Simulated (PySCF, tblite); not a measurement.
# BH₅O₃Si, a small molecule taken as a stand-in for a surface group (hydroxylated Si): NMR shifts, core binding energies and electronic excitations, part 2 of 2

tblite 0.8.0 and PySCF 2.14.0. Atoms count from 0, parts from 1. Earlier steps stand in the parts before.

## 5. Core-electron binding energies: SCAN, X2C

What the job is given:

```
{"job": {"kind": "xps", "holes": 5}, "charge": 0, "multiplicity": 1}
O     -0.634261    -0.972018     1.467592
Si    -0.273299    -0.097962     0.104533
O     -1.197370    -0.705109    -1.130511
O     -0.652255     1.469465     0.540009
B      1.605798    -0.166678    -0.584022
H     -0.699352    -0.456778     2.277068
H     -2.042455    -1.084190    -0.864985
H     -0.478322     2.147835    -0.118899
H      2.467520    -0.876585    -0.122290
H      1.921059     0.540850    -1.513464
```

Level: delta-SCF UKS SCAN, pcX-2 on the ionised atom, pcseg-1 elsewhere, spin-free X2C.

The log of the run:

```text
ground state, core basis on atom 0 (O), 130 functions
  cycle   1  E = -543.46526637  |g| = 1.19e+00
  cycle   2  E = -542.70736219  |g| = 2.26e+00
  cycle   3  E = -543.70559977  |g| = 1.79e-01
  cycle   4  E = -543.71435565  |g| = 9.06e-02
  cycle   5  E = -543.71575790  |g| = 4.63e-02
  cycle   6  E = -543.71615365  |g| = 6.95e-03
  cycle   7  E = -543.71616579  |g| = 2.32e-03
  cycle   8  E = -543.71616754  |g| = 1.55e-03
  cycle   9  E = -543.71616692  |g| = 1.04e-04
  E(ground) = -543.75755661 Eh
hole in O 1s of atom 0
  cycle   1  E = -523.11398888  |g| = 2.22e+00
  cycle   2  E = -522.74755355  |g| = 2.14e+00
  cycle   3  E = -523.86789831  |g| = 4.16e-01
  cycle   4  E = -523.88660575  |g| = 3.01e-01
  cycle   5  E = -523.92020966  |g| = 5.82e-02
  cycle   6  E = -523.92137617  |g| = 2.39e-02
  cycle   7  E = -523.92159475  |g| = 1.01e-02
  cycle   8  E = -523.92163400  |g| = 2.35e-03
  cycle   9  E = -523.92163680  |g| = 5.37e-04
  cycle  10  E = -523.92163867  |g| = 1.54e-04
  E(ion) = -523.96352479 Eh   <S^2> = 0.7613   hole on atom = 1.000   binding energy = 538.623 eV
ground state, core basis on atom 1 (Si), 141 functions
  cycle   1  E = -543.79899324  |g| = 3.00e-01
  cycle   2  E = -543.79736957  |g| = 1.34e-01
  cycle   3  E = -543.79659493  |g| = 1.44e-01
  cycle   4  E = -543.80034095  |g| = 2.03e-02
  cycle   5  E = -543.80040771  |g| = 3.78e-03
  cycle   6  E = -543.80041040  |g| = 9.42e-04
  cycle   7  E = -543.80040819  |g| = 1.45e-04
  E(ground) = -543.80218107 Eh
hole in Si 2p of atom 1
  cycle   1  E = -539.50988096  |g| = 1.24e+00
  cycle   2  E = -539.34663599  |g| = 1.19e+00
  cycle   3  E = -539.74806135  |g| = 4.18e-01
  cycle   4  E = -539.81548367  |g| = 1.23e-01
  cycle   5  E = -539.82038479  |g| = 3.76e-02
  cycle   6  E = -539.82104726  |g| = 9.08e-03
  cycle   7  E = -539.82104746  |g| = 9.19e-03
  cycle   8  E = -539.82107958  |g| = 8.24e-04
  cycle   9  E = -539.82107925  |g| = 4.70e-04
  E(ion) = -539.83324774 Eh   <S^2> = 0.7517   hole on atom = 1.003   binding energy = 108.000 eV
  2p3/2 = 107.835 eV   2p1/2 = 108.462 eV
ground state, core basis on atom 2 (O), 130 functions
  cycle   1  E = -543.71571809  |g| = 1.02e-01
  cycle   2  E = -543.71492096  |g| = 8.14e-02
  cycle   3  E = -543.71546172  |g| = 6.08e-02
  cycle   4  E = -543.71611226  |g| = 5.34e-03
  cycle   5  E = -543.71612130  |g| = 1.57e-03
  cycle   6  E = -543.71612097  |g| = 4.58e-04
  E(ground) = -543.75733393 Eh
hole in O 1s of atom 2
  cycle   1  E = -523.11118297  |g| = 2.22e+00
  cycle   2  E = -522.68520001  |g| = 2.17e+00
  cycle   3  E = -523.85054412  |g| = 4.67e-01
  cycle   4  E = -523.86817979  |g| = 3.74e-01
  cycle   5  E = -523.92045111  |g| = 5.96e-02
  cycle   6  E = -523.92156637  |g| = 3.05e-02
  cycle   7  E = -523.92192460  |g| = 9.64e-03
  cycle   8  E = -523.92196288  |g| = 2.25e-03
  cycle   9  E = -523.92196616  |g| = 5.49e-04
  cycle  10  E = -523.92196679  |g| = 1.85e-04
  E(ion) = -523.96371434 Eh   <S^2> = 0.7619   hole on atom = 1.000   binding energy = 538.612 eV
ground state, core basis on atom 3 (O), 130 functions
  cycle   1  E = -543.71527816  |g| = 1.25e-01
  cycle   2  E = -543.71140851  |g| = 1.68e-01
  cycle   3  E = -543.71633071  |g| = 4.27e-02
  cycle   4  E = -543.71663872  |g| = 1.25e-02
  cycle   5  E = -543.71666563  |g| = 2.23e-03
  cycle   6  E = -543.71666562  |g| = 4.14e-04
  E(ground) = -543.75690921 Eh
hole in O 1s of atom 3
  cycle   1  E = -523.10826324  |g| = 2.22e+00
  cycle   2  E = -522.66222628  |g| = 2.18e+00
  cycle   3  E = -523.84773770  |g| = 4.68e-01
  cycle   4  E = -523.86811775  |g| = 3.71e-01
  cycle   5  E = -523.91948646  |g| = 5.86e-02
  cycle   6  E = -523.92069605  |g| = 2.42e-02
  cycle   7  E = -523.92092657  |g| = 1.06e-02
  cycle   8  E = -523.92096938  |g| = 2.51e-03
  cycle   9  E = -523.92097286  |g| = 4.57e-04
  E(ion) = -523.96231678 Eh   <S^2> = 0.7619   hole on atom = 1.000   binding energy = 538.638 eV
ground state, core basis on atom 4 (B), 130 functions
  cycle   1  E = -543.67300877  |g| = 8.40e-02
  cycle   2  E = -543.67039774  |g| = 1.37e-01
  cycle   3  E = -543.67397412  |g| = 1.48e-02
  cycle   4  E = -543.67400061  |g| = 8.16e-03
  cycle   5  E = -543.67401700  |g| = 1.28e-03
  cycle   6  E = -543.67401703  |g| = 2.57e-04
  E(ground) = -543.71979690 Eh
hole in B 1s of atom 4
  cycle   1  E = -536.04289167  |g| = 1.14e+00
  cycle   2  E = -534.02101882  |g| = 2.02e+00
  cycle   3  E = -536.20548321  |g| = 7.08e-01
  cycle   4  E = -536.41638036  |g| = 2.59e-01
  cycle   5  E = -536.18048656  |g| = 6.06e-01
  cycle   6  E = -536.40694953  |g| = 2.84e-01
  cycle   7  E = -536.44740714  |g| = 9.78e-02
  cycle   8  E = -536.44990569  |g| = 7.80e-02
  cycle   9  E = -536.44905946  |g| = 8.37e-02
  cycle  10  E = -536.45312635  |g| = 1.87e-02
  cycle  11  E = -536.45330300  |g| = 7.04e-03
  cycle  12  E = -536.45333013  |g| = 2.69e-03
  cycle  13  E = -536.45333341  |g| = 1.45e-03
  cycle  14  E = -536.45333356  |g| = 2.40e-04
  E(ion) = -536.49835121 Eh   <S^2> = 1.0208   hole on atom = 1.000   binding energy = 196.506 eV
```

It took 21 s on 1 thread of Arm Neoverse V2, shared host; peak memory 0.47 GiB.

The holes in one table. −ε is the ground-state orbital energy:

| hole | stands for | environment | ΔSCF (eV; 2p as the shell's mean) | −ε (eV) | ⟨S²⟩ |
| --- | --- | --- | --- | --- | --- |
| O1s on O0 | O0 | oxygen bonded to Si, H | 538.62 | 516.6 | 0.761 |
| Si2p on Si1 | Si1 | silicon bonded to B, 3 O | 108.04 | 96.9 | 0.752 |
| O1s on O2 | O2 | oxygen bonded to Si, H | 538.61 | 516.7 | 0.762 |
| O1s on O3 | O3 | oxygen bonded to Si, H | 538.64 | 516.8 | 0.762 |
| B1s on B4 | B4 | boron bonded to Si, 2 H | 196.51 (doubtful) | 180.7 | 1.021 |

Doubtful: the ion did not converge, its hole moved, or its ⟨S²⟩ is well above 0.75.

With the spin-orbit splitting: Si1 2p3/2 107.83, 2p1/2 108.46 eV. The table gives each 2p level as the mean over the whole 2p shell (two parts 2p3/2, one part 2p1/2), which differs a little from the single hole in the log.

## 6. Ultraviolet spectrum: CAM-B3LYP/def2-SVPD

The job, as its differences from that of step 5:

```diff
@@ -1,2 +1,2 @@
-{"job": {"kind": "xps", "holes": 5}, "charge": 0, "multiplicity": 1}
+{"job": {"kind": "uv", "xc": "CAM-B3LYP", "basis": "def2-SVPD", "nstates": 6, "ntriplets": 2, "ip": true}, "charge": 0, "multiplicity": 1}
 O     -0.634261    -0.972018     1.467592
```

Level: TDDFT CAM-B3LYP/def2-SVPD, vertical, gas phase, core orbitals frozen in the response.

The log of the run:

```text
coarse grid: 9072 points
cycle   1  E = -542.4742959915  dE =  4.587e-01  |g| = 1.068e+00  |ddm| = 3.870e+00
cycle   2  E = -542.3396828667  dE =  1.346e-01  |g| = 1.388e+00  |ddm| = 2.799e+00
cycle   3  E = -542.6914705998  dE = -3.518e-01  |g| = 4.644e-02  |ddm| = 1.472e+00
cycle   4  E = -542.6919622639  dE = -4.917e-04  |g| = 1.551e-02  |ddm| = 1.020e-01
cycle   5  E = -542.6919957654  dE = -3.350e-05  |g| = 1.150e-02  |ddm| = 3.259e-02
cycle   6  E = -542.6920202060  dE = -2.444e-05  |g| = 1.011e-03  |ddm| = 1.102e-02
cycle   7  E = -542.6920206341  dE = -4.281e-07  |g| = 2.763e-04  |ddm| = 3.370e-03
final grid: 83624 points
cycle   8  E = -542.7853370463  dE = -2.021e-05  |g| = 1.099e-03  |ddm| = 2.576e-02
cycle   9  E = -542.7853373668  dE = -3.205e-07  |g| = 6.820e-04  |ddm| = 3.331e-03
cycle  10  E = -542.7853374492  dE = -8.236e-08  |g| = 2.976e-04  |ddm| = 1.100e-03
cycle  11  E = -542.7853374658  dE = -1.660e-08  |g| = 9.361e-05  |ddm| = 3.497e-04
cycle  12  E = -542.7853374679  dE = -2.071e-09  |g| = 1.471e-05  |ddm| = 1.673e-04
cycle  13  E = -542.7853374679  dE = -5.116e-11  |g| = 1.178e-05  |ddm| = 3.393e-05
converged SCF energy = -542.7853374679

Static polarisability (au): isotropic 51.283, principal 47.269 50.402 56.179

Singlet excitations
state   eV       nm        f      main configurations
  1   4.2283    293.2   0.00497   H->L 0.94
  2   5.4820    226.2   0.00034   H-3->L 0.59, H-2->L 0.27, H-1->L 0.11
  3   6.4716    191.6   0.02387   H-1->L 0.82, H-2->L 0.14
  4   6.8285    181.6   0.00090   H-2->L 0.57, H-3->L 0.35
  5   7.3230    169.3   0.00505   H-4->L 0.89
  6   7.4971    165.4   0.10828   H->L+1 0.92

Triplet excitations (Tamm-Dancoff, eV): 3.3888 4.7766
Vertical ionisation energy (delta-SCF) = 10.6596 eV
Vertical electron affinity (delta-SCF) = 0.4851 eV
```

Run time: 49 s. Hardware: 1 thread of Arm Neoverse V2, shared host; peak memory 0.78 GiB.

The orbitals next to the gap, with their largest atomic shares:

| orbital | eV | atoms |
| --- | --- | --- |
| HOMO−3 | -11.61 | B4 36 %, H9 18 %, H8 16 % |
| HOMO−2 | -11.01 | O0 39 %, O2 26 %, O3 10 % |
| HOMO−1 | -10.80 | O3 45 %, O2 31 %, O0 9 % |
| HOMO | -9.69 | B4 32 %, Si1 19 %, O3 14 % |
| LUMO | -1.30 | B4 56 %, Si1 12 %, H8 10 % |
| LUMO+1 | 0.64 | Si1 28 %, B4 17 %, O3 13 % |
| LUMO+2 | 1.57 | B4 23 %, O3 20 %, O0 15 % |

With each of the 6 states as a Gaussian band of 0.4 eV half-width at 1/e, the curve within the window shown has maxima at 293 nm (ε 200), 191 nm (ε 990), 166 nm (ε 4,500) L/(mol cm). Beyond the last state computed it falls off for lack of states. The curve at chosen wavelengths:

| nm | ε (L/mol/cm) |
| --- | --- |
| 159 | 2548 |
| 166 | 4546 |
| 174 | 2093 |
| 181 | 801 |
| 188 | 940 |
| 195 | 902 |
| 203 | 424 |
| 210 | 133 |
| 217 | 36 |
| 225 | 17 |
| 232 | 13 |
| 239 | 9 |
| 246 | 7 |
| 254 | 15 |
| 261 | 37 |
| 268 | 75 |
| 275 | 123 |
| 283 | 174 |
| 290 | 198 |
| 297 | 198 |
| 305 | 170 |
| 312 | 134 |
| 319 | 97 |
| 326 | 65 |
| 334 | 38 |
| 341 | 22 |

Ground-state properties from the same run:

```
           property  computed
  dipole moment (D)      1.18
polarisability (Å³)      7.60
 HOMO–LUMO gap (eV)      8.38
      −ε(HOMO) (eV)      9.69
```

## 7. Outcome

This closing draws on all 2 parts.

```
                                        quantity                               value
                                     point group                                  C1
            rotational constants (main isotopes)                4.00, 3.62, 3.37 GHz
      $^{1}$H shifts against TMS (PBE0/pcSseg-2)    9.74, 9.58, 1.96, 1.82, 1.65 ppm
     $^{17}$O shifts against H2O (PBE0/pcSseg-2)                76.6, 68.3, 55.2 ppm
    $^{29}$Si shifts against TMS (PBE0/pcSseg-2)                           -38.3 ppm
$^{11}$B shifts against BF3·OEt2 (PBE0/pcSseg-2)                           113.0 ppm
                O1s binding energies, SCAN/pcX-2  O3 538.64, O0 538.62, O2 538.61 eV
               Si2p binding energies, SCAN/pcX-2                       Si1 108.04 eV
            lowest singlet (CAM-B3LYP/def2-SVPD)         4.23 eV (293 nm), f = 0.005
        brightest single state of those computed         state 6, 7.50 eV, f = 0.108
                                  lowest triplet                             3.39 eV
               vertical ionisation energy (ΔSCF)                            10.66 eV
               vertical electron affinity (ΔSCF)                             0.49 eV
```

**Reading.** Over 8 steps the energy fell by 0.138 eV; of the close pairs, B4–H9 changed most, 1.157 to 1.210 Å (PBE0/def2-SVP). At PBE0/pcSseg-2: Shielding is most anisotropic at B4 (span 265 ppm, paramagnetic term -209 ppm). The O1s levels computed lie within 0.03 eV of one another, too close to rank. The lowest singlet, at 4.23 eV, is HOMO→LUMO 0.94 and is weak; of the 6 states computed, the strongest absorption comes from state 6 at 7.50 eV (the last computed, so partners may be missing). The lowest triplet lies 0.84 eV below the lowest singlet (triplets in Tamm-Dancoff, singlets in full TDDFT). ΔSCF puts the ionisation energy at 10.66 eV, 0.97 eV above −ε(HOMO).
